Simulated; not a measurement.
# KOsC3: a trial structure relaxed

Aim: relax KOsC3 from this start, hexagonal perovskite (2H) type (P6_3/mmc, No. 194), and see where it ends.

Method: DFT PBE, scalar-relativistic, plane waves, PAW.

1 further run of the same task is left out (it didn't finish).

### 1 The starting structure

The structure is hexagonal, space group P6_3/mmc (No. 194). Conventional cell: a = 5.844 Å, b = 5.844 Å, c = 4.993 Å, α = 90.00°, β = 90.00°, γ = 120.00°. K (site symmetry -3m) has 6 C at 1.93 Å in its first shell of neighbours. Os (site symmetry -6m2) is surrounded by 12 C at 2.93 to 3.14 Å. C (site symmetry mm2) has 2 K at 1.93 Å in its first shell of neighbours.

Coordinates:

```xyz
10
Lattice="5.8443 0.0000 0.0000 -2.9222 5.0613 0.0000 0.0000 0.0000 4.9931" Properties=species:S:1:pos:R:3 pbc="T T T"
K     0.0000    0.0000    2.4966
K     0.0000    0.0000    0.0000
Os    0.0000    3.3742    3.7448
Os    2.9222    1.6871    1.2483
C     0.0000    1.4779    1.2483
C     4.5644    0.7390    3.7448
C     2.9222    3.5834    3.7448
C    -1.6423    4.3224    1.2483
C     1.6423    4.3224    1.2483
C     1.2799    0.7390    3.7448
```

### 2 A first look at the start

File input.yaml:

```yaml
crystal:
  lattice:
    - [5.8443195851, 0.0, 0.0]
    - [-2.9221597926, 5.0613292285, 0.0]
    - [0.0, 0.0, 4.9931042992]
  atoms:
    - { symbol: K, position: [0.0, 0.0, 0.5] }
    - { symbol: K, position: [0.0, 0.0, 0.0] }
    - { symbol: Os, position: [0.3333333333, 0.6666666667, 0.75] }
    - { symbol: Os, position: [0.6666666667, 0.3333333333, 0.25] }
    - { symbol: C, position: [0.146, 0.2919999999, 0.25] }
    - { symbol: C, position: [0.854, 0.146, 0.75] }
    - { symbol: C, position: [0.854, 0.7080000001, 0.75] }
    - { symbol: C, position: [0.146, 0.854, 0.25] }
    - { symbol: C, position: [0.7080000001, 0.854, 0.25] }
    - { symbol: C, position: [0.2919999999, 0.146, 0.75] }
basis:
  ecutwfc: 420
kpoints:
  mp_grid: { grid: [6, 6, 4] }
hamiltonian:
  xc: pbe
scf:
  occupations: { method: gaussian, width: 0.1 }
  lower_state_search: "off"
output:
  forces: true
  stress: true
  eigenvalues: true
```

Run with:

```console
dft run input.yaml --threads 1 --pin off --max-ram 2560MiB --backend cpu --events-out ev --progress --plain --runs-dir out
```

Log, shortened:

```text
Warning: RAYON_NUM_THREADS=1 ignored (pool sized by the plan → 1); use --threads N
[...]
Pseudopotentials: kind: paw
Pseudopotential: K, paw, valence charge 9, recommended cutoff 420 eV (normal), K.paw
Pseudopotential: Os, paw, valence charge 16, recommended cutoff 420 eV (normal), Os.paw
Pseudopotential: C, paw, valence charge 4, recommended cutoff 420 eV (normal), C.paw
Functional definition: PBE
[...]
Crystal: 10 atoms, lattice volume = 147.696 Å³
Basis set: ecut = 420 eV, 2885 PW (Γ), exchange–correlation on 80×80×72 points (8 copies of the dense FFT grid, shifted against one another)
Bands: 47, of which v1, the nominal top of the filled ones, is band 37 counted from 1 (36 counted from 0)
Symmetry: 24 space group operations
[...]
Entropy (-TS):   -0.055615 eV (-5.562 meV/atom)
Fermi energy:    8.483086 eV
[...]
--- Forces (eV/Å), atoms counted from 1 ---
  atom   1  K      0.00000000     0.00000000     0.00000000
  atom   2  K     -0.00000000     0.00000000     0.00000000
  atom   3  Os     0.00000000    -0.00000000     0.00000000
  atom   4  Os    -0.00000000    -0.00000000    -0.00000000
  atom   5  C     -0.00000000     6.24273845    -0.00000000
  atom   6  C     -5.40637009     3.12136922     0.00000000
  atom   7  C      0.00000000    -6.24273845     0.00000000
  atom   8  C      5.40637009    -3.12136922     0.00000000
[...]
--- Stress (GPa, compression-positive) ---
       -6.235868       0.000000       0.000000
        0.000000      -6.235868      -0.000000
        0.000000      -0.000000      30.169251
  P = ⅓ Tr σ = 5.8992 GPa (58.992 kbar)
--- Band table (eV; the first three rows and the last of 21) ---
[...]
```

It took 9 s on 1 thread of Arm Neoverse V1, shared host; peak memory 0.43 GiB.

Read-out: pressure 5.9 GPa, largest force 6.24 eV/Å, gap on this mesh none (metal). With stress or forces this large, a rough relaxation on a coarse mesh goes ahead of the careful one.

[end of part 1 of 3]
